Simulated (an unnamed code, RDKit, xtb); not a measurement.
# CH6BrNOSi2: ranking a sample of isomers

A sample of isomers of CH6BrNOSi2 is drawn. Aim: find which of them has the lowest free energy at 298.15 K, then its properties. The sample is small against all isomers, and the most stable one of this formula need not be in it.

The funnel: GFN2-xTB relaxations, single points with a density functional, relaxations at r2SCAN-D4/def2-SVP, harmonic vibrations (at GFN2-xTB), and a last energy at a higher level. All values are calculated.

**1. Candidates**

Isomers were taken from a list of plausible structures; this is a sample, not all of them. That gives 3 candidates.

| label | SMILES | spin |
| --- | --- | --- |
| c052 | O=C[SiH2]N[SiH2]Br | singlet |
| c213 | O=CN([SiH3])[SiH2]Br | singlet |
| c256 | O=C[Si@@H](Br)N[SiH3] | singlet |

Candidates are built by distance geometry, with a force field where one applies, in up to four conformers (letters a to d).

**2. Search with GFN2-xTB**

All 10 starts are relaxed the same way. One of them, c256c (taken from a list of positional isomers, embedded by distance geometry and MMFF94), in full:

start.xyz reads:

```xyz
12
c256c
C      0.819249    -1.705582    -0.511493
Br     0.845927    -0.114233    -3.529296
N     -0.352807     1.126607    -0.881968
O     -0.079203    -2.527167    -0.812593
Si     0.836958    -0.042568    -1.320252
Si    -1.855795     0.485567    -0.676066
H      1.622882    -1.938139     0.212830
H      2.151848     0.599169    -0.937036
H     -0.342117     1.844408    -1.509631
H     -2.267958    -0.149236    -1.924054
H     -2.740000     1.620372    -0.380122
H     -1.825275    -0.466088     0.473395
```

Run with:

```sh
$ xtb start.xyz --gfn 2 --opt
```

Output, shortened:

```text
* xtb version 6.7.1
[...]
          :  # basis functions                  48          :
[...]
          :  # electrons                        36          :
[...]
          :  Hamiltonian                  GFN2-xTB          :
[...]
          :  net charge                          0          :
          :  unpaired electrons                  0          :
[...]
   *** convergence criteria satisfied after 16 iterations ***
[...]
   *** GEOMETRY OPTIMIZATION CONVERGED AFTER 38 ITERATIONS ***
[...]
   *** convergence criteria satisfied after 3 iterations ***
[...]
         ::                     SUMMARY                     ::
         :::::::::::::::::::::::::::::::::::::::::::::::::::::
         :: total energy             -19.788259325867 Eh    ::
         :: gradient norm              0.000742109257 Eh/a0 ::
         :: HOMO-LUMO gap              2.471020593133 eV    ::
         ::.................................................::
         :: SCC energy               -19.948377299061 Eh    ::
         :: -> isotropic ES            0.058995843767 Eh    ::
         :: -> anisotropic ES         -0.001340843722 Eh    ::
         :: -> anisotropic XC         -0.019053989406 Eh    ::
         :: -> dispersion             -0.010729325944 Eh    ::
         :: repulsion energy           0.160117973193 Eh    ::
         :: add. restraining           0.000000000000 Eh    ::
         :: total charge              -0.000000000000 e     ::
         :::::::::::::::::::::::::::::::::::::::::::::::::::::
[...]
        18        2.0000           -0.3982844             -10.8379 (HOMO)
        19                         -0.3074760              -8.3668 (LUMO)
[...]
     #   Z          covCN         q      C6AA      α(0)
     1   6 C        2.652     0.098    25.800     8.310
     2  35 Br       0.829    -0.204   190.450    22.250
     3   7 N        2.500    -0.437    31.476     8.332
     4   8 O        0.868    -0.310    19.963     5.991
     5  14 Si       3.543     0.518    98.769    19.153
     6  14 Si       3.673     0.502    97.281    18.899
     7   1 H        0.922     0.018     2.765     2.601
     8   1 H        0.920    -0.071     4.637     3.368
     9   1 H        0.862     0.154     1.373     1.835
    10   1 H        0.920    -0.072     4.684     3.385
    11   1 H        0.917    -0.110     5.933     3.810
    12   1 H        0.920    -0.087     5.114     3.537
[...]
     #   Z sym  total        # sym  WBO       # sym  WBO       # sym  WBO
 ---------------------------------------------------------------------------
     1   6 C    3.822 --     4 O    1.975     7 H    0.950     5 Si   0.780
     2  35 Br   1.227 --     5 Si   1.078
     3   7 N    3.298 --     5 Si   1.217     9 H    0.966     6 Si   0.908
     4   8 O    2.159 --     1 C    1.975
     5  14 Si   3.983 --     3 N    1.217     2 Br   1.078     8 H    0.859
                             1 C    0.780
     6  14 Si   3.710 --     3 N    0.908    12 H    0.894    10 H    0.892
                            11 H    0.890
     7   1 H    1.000 --     1 C    0.950
     8   1 H    0.995 --     5 Si   0.859
     9   1 H    0.976 --     3 N    0.966
    10   1 H    0.995 --     6 Si   0.892
    11   1 H    0.987 --     6 Si   0.890
[...]
molecular dipole:
                 x           y           z       tot (Debye)
 q only:        0.041       0.644       0.337
   full:       -0.229       0.459       1.681       4.467
molecular quadrupole (traceless):
[...]
          | TOTAL ENERGY              -19.788259325867 Eh   |
          | GRADIENT NORM               0.000742109257 Eh/α |
          | HOMO-LUMO GAP               2.471020593133 eV   |
           -------------------------------------------------
[...]
```

**3. Distinct minima at GFN2-xTB**

10 of the 10 relaxations converged; 2 ended on a minimum already found. 8 distinct structures remain:

| label | start | SMILES after | spin | energy (kcal/mol) |
| --- | --- | --- | --- | --- |
| c213b | drawn | O=CN([SiH3])[SiH2]Br | singlet | 0.0 |
| c213a | drawn | O=CN([SiH3])[SiH2]Br | singlet | 0.7 |
| c052a | drawn | O=C[SiH2]N[SiH2]Br | singlet | 31.5 |
| c052c | drawn | O=C[SiH2]N[SiH2]Br | singlet | 35.6 |
| c052d | drawn | O=C[SiH2]N[SiH2]Br | singlet | 37.4 |
| c256c | drawn | O=C[Si@@H](Br)N[SiH3] | singlet | 38.3 |
| c256a | drawn | O=C[Si@@H](Br)N[SiH3] | singlet | 40.1 |
| c256d | drawn | O=C[Si@@H](Br)N[SiH3] | singlet | 40.6 |

**4. Single points on the low minima**

A choice of the minima (the low ones first, few conformers of a pattern, up to a cap) and the lowest that fell apart get a single point at r2SCAN-D4/def2-SVP on the tight-binding geometry, and one at HF/STO-3G for comparison. The lowest singlets are also tried as triplets at the same geometry (label ending in t). Within 40 kcal/mol but not screened, among others: c052d. The first, c213b:

input.yaml reads:

```yaml
crystal:
  periodic: [false, false, false]
  atoms:
    - {symbol: C, position_ang: [-1.214371, -0.265726, 0.224978]}
    - {symbol: Br, position_ang: [2.766387, -0.329075, -1.204743]}
    - {symbol: N, position_ang: [-0.383690, -0.225821, -0.817454]}
    - {symbol: O, position_ang: [-2.067151, 0.582775, 0.360260]}
    - {symbol: Si, position_ang: [-0.858958, 1.219465, -1.766728]}
    - {symbol: Si, position_ang: [0.850672, -1.393039, -1.133152]}
    - {symbol: H, position_ang: [-1.081688, -1.095332, 0.934723]}
    - {symbol: H, position_ang: [-0.589511, 2.378228, -0.937107]}
    - {symbol: H, position_ang: [0.092383, 1.140672, -2.881565]}
    - {symbol: H, position_ang: [-2.207651, 0.974498, -2.247481]}
    - {symbol: H, position_ang: [0.912577, -2.313354, -0.012373]}
    - {symbol: H, position_ang: [0.630827, -1.986968, -2.438864]}
basis:
  gaussian: {orbitals: def2-SVP}
output: {orbitals: {seedname: orbitals}}
scf: {lower_state_search: "off"}
hamiltonian: {xc: r2scan, dispersion: d4}
```

Run with:

```sh
$ dft run input.yaml --threads 2 --pin off --max-ram 5220MiB --events-out events.jsonl --progress --plain --runs-dir runs
```

Output, shortened:

```text
Warning: RAYON_NUM_THREADS=2 ignored (pool sized by the plan → 2); use --threads N
Functional definition: r2SCAN
  name "r2SCAN"
[...]
1558 factors; their error is unknown
[...]
mean field -90454.54174153 eV, -3324.1430967107 hartree, gradient 3.4e-6 eV, S^2 0.000000; 0 other end points of the search recorded, 0 dependent functions left out
reference -90454.54175180 eV, -3324.1430970882 hartree; 45, 45 occupied and 95, 95 virtual orbitals, 1558 factors
Total energy: -90454.63487802 eV, -3324.1465194136 hartree
Checks for a lower state left out: stability, starts, cluster_reference, orbital_swaps, neighbouring_geometries, increment
```

Run time: 1.9 s. Hardware: 2 threads of Intel Xeon 6975P-C (Granite Rapids), shared host; peak memory 0.2 GiB.

Relative energies in kcal/mol, each column from its lowest structure that stays in one piece:

| label | SMILES | spin | GFN2-xTB | HF/STO-3G | r2SCAN-D4/def2-SVP |
| --- | --- | --- | --- | --- | --- |
| c213b | O=CN([SiH3])[SiH2]Br | singlet | 0.0 | 0.5 | 0.0 |
| c213a | O=CN([SiH3])[SiH2]Br | singlet | 0.7 | 0.0 | 1.3 |
| c256c | O=C[Si@@H](Br)N[SiH3] | singlet | 38.3 | 7.9 | 13.3 |
| c052a | O=C[SiH2]N[SiH2]Br | singlet | 31.5 | 10.8 | 13.9 |
| c052c | O=C[SiH2]N[SiH2]Br | singlet | 35.6 | 9.0 | 15.1 |
| c256ct | O=C[Si@@H](Br)N[SiH3] | triplet | – | – | 69.0 |
| c213bt | O=CN([SiH3])[SiH2]Br | triplet | – | – | 117.5 |

Measured from c213b, GFN2-xTB misplaces c256c by 25 kcal/mol against r2SCAN-D4/def2-SVP, so minima dropped on its energies alone could hide the lowest isomer.

**5. Relaxing the best candidates**

3 candidates are relaxed at r2SCAN-D4/def2-SVP (chosen among the lowest in one piece, one conformer a pattern). The first, c213b:

input.yaml, as its differences from that of step 4:

```diff
@@ -5,3 +5,3 @@
     - {symbol: Br, position_ang: [2.766387, -0.329075, -1.204743]}
-    - {symbol: N, position_ang: [-0.383690, -0.225821, -0.817454]}
+    - {symbol: "N", position_ang: [-0.383690, -0.225821, -0.817454]}
     - {symbol: O, position_ang: [-2.067151, 0.582775, 0.360260]}
@@ -17,4 +17,4 @@
   gaussian: {orbitals: def2-SVP}
-output: {orbitals: {seedname: orbitals}}
 scf: {lower_state_search: "off"}
+relax: {f_tol: 0.006}
 hamiltonian: {xc: r2scan, dispersion: d4}
```

Run with:

```sh
$ dft run input.yaml --threads 2 --pin off --max-ram 5220MiB --events-out events.jsonl --progress --plain --runs-dir runs
```

Output, shortened:

```text
Warning: RAYON_NUM_THREADS=2 ignored (pool sized by the plan → 2); use --threads N
[...]
Functional definition: r2SCAN
  name "r2SCAN"
[...]
1558 factors; their error is unknown
[...]
mean field -90454.54174119 eV, -3324.1430966981 hartree, gradient 8.8e-6 eV, S^2 0.000000; 0 other end points of the search recorded, 0 dependent functions left out
[...]
reference -90454.54175146 eV, -3324.1430970756 hartree; 45, 45 occupied and 95, 95 virtual orbitals, 1558 factors
relax step   1: F+E_penalty+E_count = -90454.63486740 eV  Δ(F+E_penalty+E_count) = +0.000e0 eV  max|allowed force component| = 1.000e0 eV/Å  Δτ_max = 0.0000 Å  (16 SCF iters, accepted)
[...]
relax step   4: F+E_penalty+E_count = -90454.88042515 eV  Δ(F+E_penalty+E_count) = -1.427e-2 eV  max|allowed force component| = 2.404e-1 eV/Å  Δτ_max = 0.0491 Å  (21 SCF iters, accepted)
[...]
Atom 3 at    -2.041282     0.560263     0.610971 Å, force     0.000482     0.000504    -0.000633 eV/Å
Atom 4 at    -0.885211     1.171298    -1.862266 Å, force    -0.000721     0.000313    -0.000140 eV/Å
Atom 5 at     0.856221    -1.354204    -1.154712 Å, force     0.002167    -0.000599     0.000325 eV/Å
Atom 6 at    -0.917942    -1.089560     1.058852 Å, force     0.001205     0.000367    -0.000064 eV/Å
Atom 7 at    -0.623467     2.455576    -1.165007 Å, force     0.000024    -0.000210     0.000310 eV/Å
Atom 8 at     0.031825     1.025431    -3.029354 Å, force    -0.000263    -0.000210     0.000338 eV/Å
Atom 9 at    -2.297487     1.056772    -2.307622 Å, force     0.000588    -0.000340    -0.000036 eV/Å
Atom 10 at     0.724278    -2.485960    -0.202122 Å, force    -0.000502     0.000712    -0.000766 eV/Å
Atom 11 at     0.781129    -1.781249    -2.572371 Å, force    -0.000595    -0.000479     0.000524 eV/Å
Dipole moment:     0.129362    -0.349666    -0.240436 e Å
Checks for a lower state left out: stability, starts, cluster_reference, orbital_swaps, neighbouring_geometries, increment
```

Run time: 29 s. Hardware: 2 threads of Intel Xeon 6975P-C (Granite Rapids), shared host; peak memory 0.21 GiB.

Energy change by step (eV): 0.0000, -0.2012, -0.2313, -0.2456, -0.2507, -0.2562, -0.2574, -0.2590, -0.2595, -0.2597, -0.2597, -0.2597, -0.2597.

After the run. Bond lengths: C1–N3 1.384 Å, C1–O4 1.213 Å, N3–Si5 1.802 Å, Br2–Si6 2.229 Å, N3–Si6 1.757 Å, C1–H7 1.117 Å, Si5–H8 1.485 Å, Si5–H9 1.491 Å, Si5–H10 1.485 Å, Si6–H11 1.485 Å, Si6–H12 1.482 Å. Some angles: C1–N3–Si5 112.5°, C1–N3–Si6 122.9°, Si5–N3–Si6 124.4°, N3–C1–O4 122.3°, Br2–Si6–N3 110.9°, N3–C1–H7 115.0°, O4–C1–H7 122.7°, N3–Si5–H8 110.7°, N3–Si5–H9 103.3°, N3–Si5–H10 110.3°.

**6. Ranking at r2SCAN-D4/def2-SVP**

| label | spin | r2SCAN-D4/def2-SVP (kcal/mol) | r2SCAN-D4/def2-SVP, relaxed (kcal/mol) | time |
| --- | --- | --- | --- | --- |
| c213b | singlet | 0.0 | 0.0 | 29 s |
| c256c | singlet | 13.3 | 15.0 | 53 s |
| c052a | singlet | 13.9 | 15.3 | 22 s |

c213b: Bond lengths: C1–N3 1.384 Å, C1–O4 1.213 Å, N3–Si5 1.802 Å, Br2–Si6 2.229 Å, N3–Si6 1.757 Å, C1–H7 1.117 Å, Si5–H8 1.485 Å, Si5–H9 1.491 Å, Si5–H10 1.485 Å, Si6–H11 1.485 Å, Si6–H12 1.482 Å. Some angles: C1–N3–Si5 112.5°, C1–N3–Si6 122.9°, Si5–N3–Si6 124.4°, N3–C1–O4 122.3°, Br2–Si6–N3 110.9°, N3–C1–H7 115.0°, O4–C1–H7 122.7°, N3–Si5–H8 110.7°, N3–Si5–H9 103.3°, N3–Si5–H10 110.3°.

c256c: Bond lengths: C1–O4 1.215 Å, C1–Si5 1.922 Å, Br2–Si5 2.253 Å, N3–Si5 1.711 Å, N3–Si6 1.771 Å, C1–H7 1.126 Å, Si5–H8 1.488 Å, N3–H9 1.019 Å, Si6–H10 1.488 Å, Si6–H11 1.496 Å, Si6–H12 1.489 Å. Some angles: O4–C1–Si5 118.4°, C1–Si5–Br2 102.9°, C1–Si5–N3 104.7°, Br2–Si5–N3 115.9°, Si5–N3–Si6 131.0°, O4–C1–H7 120.0°, Si5–C1–H7 121.5°, C1–Si5–H8 115.4°, Br2–Si5–H8 105.8°, N3–Si5–H8 112.1°.

c052a: Bond lengths: C1–O4 1.220 Å, C1–Si5 1.924 Å, N3–Si5 1.726 Å, Br2–Si6 2.273 Å, N3–Si6 1.756 Å, C1–H7 1.123 Å, Si5–H8 1.496 Å, Si5–H9 1.496 Å, N3–H10 1.020 Å, Si6–H11 1.483 Å, Si6–H12 1.483 Å. Some angles: O4–C1–Si5 116.7°, C1–Si5–N3 99.5°, Si5–N3–Si6 130.8°, Br2–Si6–N3 101.2°, O4–C1–H7 118.8°, Si5–C1–H7 124.5°, C1–Si5–H8 109.4°, C1–Si5–H9 109.4°, N3–Si5–H8 115.3°, N3–Si5–H9 115.4°.

(Continued in part 2 of 2.)
